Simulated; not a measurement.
# AgOsO3: the cost of one run

Program: an electronic-structure code. Level of theory: DFT PBE, scalar-relativistic, plane waves, PAW. These are calculated values, not measurements.

## Step 1: The starting structure

The structure is tetragonal, space group P4/mmm (No. 123). The conventional cell has a = 3.661 Å, b = 3.661 Å, c = 3.808 Å, α = 90.00°, β = 90.00°, γ = 90.00°. Ag (site symmetry 4/mmm) has 12 O at 2.59 to 2.64 Å in its first shell of neighbours. Around Os (site symmetry 4/mmm) lie 6 O at 1.83 to 1.90 Å. O (site symmetry 4/mmm) is surrounded by 2 Os at 1.90 Å and 4 Ag at 2.59 Å. O (site symmetry mmm) has 2 Os at 1.83 Å and 4 Ag at 2.64 Å in its first shell of neighbours.

Coordinates:

```cif
data_structure
_symmetry_space_group_name_H-M 'P 1'
_symmetry_Int_Tables_number 1
_cell_length_a 3.6607
_cell_length_b 3.6607
_cell_length_c 3.8079
_cell_angle_alpha 90.000
_cell_angle_beta 90.000
_cell_angle_gamma 90.000
_cell_volume 51.03
loop_
_atom_site_label
_atom_site_type_symbol
_atom_site_fract_x
_atom_site_fract_y
_atom_site_fract_z
_atom_site_occupancy
Ag1 Ag 0.50000 0.50000 0.50000 1
Os1 Os 0.00000 0.00000 0.00000 1
O1 O 0.00000 0.00000 0.50000 1
O2 O 0.50000 0.00000 0.00000 1
O3 O 0.00000 0.50000 0.00000 1
```

Recipe of the guess: species swapped into a database cell of LaCuO3 (P4/mmm, No. 123), with Ag on the La sites and Os on the Cu sites. The dimensions are guesses.

## Step 2: A first look at the guess

input.yaml

```yaml
crystal:
  lattice:
    - [3.66067738, 0.0, 0.0]
    - [0.0, 3.66067738, 0.0]
    - [0.0, 0.0, 3.80792039]
  atoms:
    - { symbol: Ag, position: [0.5, 0.5, 0.5] }
    - { symbol: Os, position: [0.0, 0.0, 0.0], spin: 1.0 }
    - { symbol: O, position: [0.0, 0.0, 0.5] }
    - { symbol: O, position: [0.5, 0.0, 0.0] }
    - { symbol: O, position: [0.0, 0.5, 0.0] }
basis:
  ecutwfc: 420
kpoints:
  mp_grid: { grid: [6, 6, 4] }
hamiltonian:
  xc: pbe
scf:
  occupations: { method: gaussian, width: 0.1 }
  lower_state_search: "off"
output:
  forces: true
  stress: true
  eigenvalues: true
  populations: true
magnetization:
  spin_polarized: true
```

On the command line:

```
dft run input.yaml --threads 1 --pin off --max-ram 2560MiB --backend cpu --events-out ev --progress --plain --runs-dir out
```

**Question.** How long does this run take on 1 thread of Arm Neoverse N1, shared host, and how much memory does it need?

About 25 s, with a peak of 0.37 GiB.
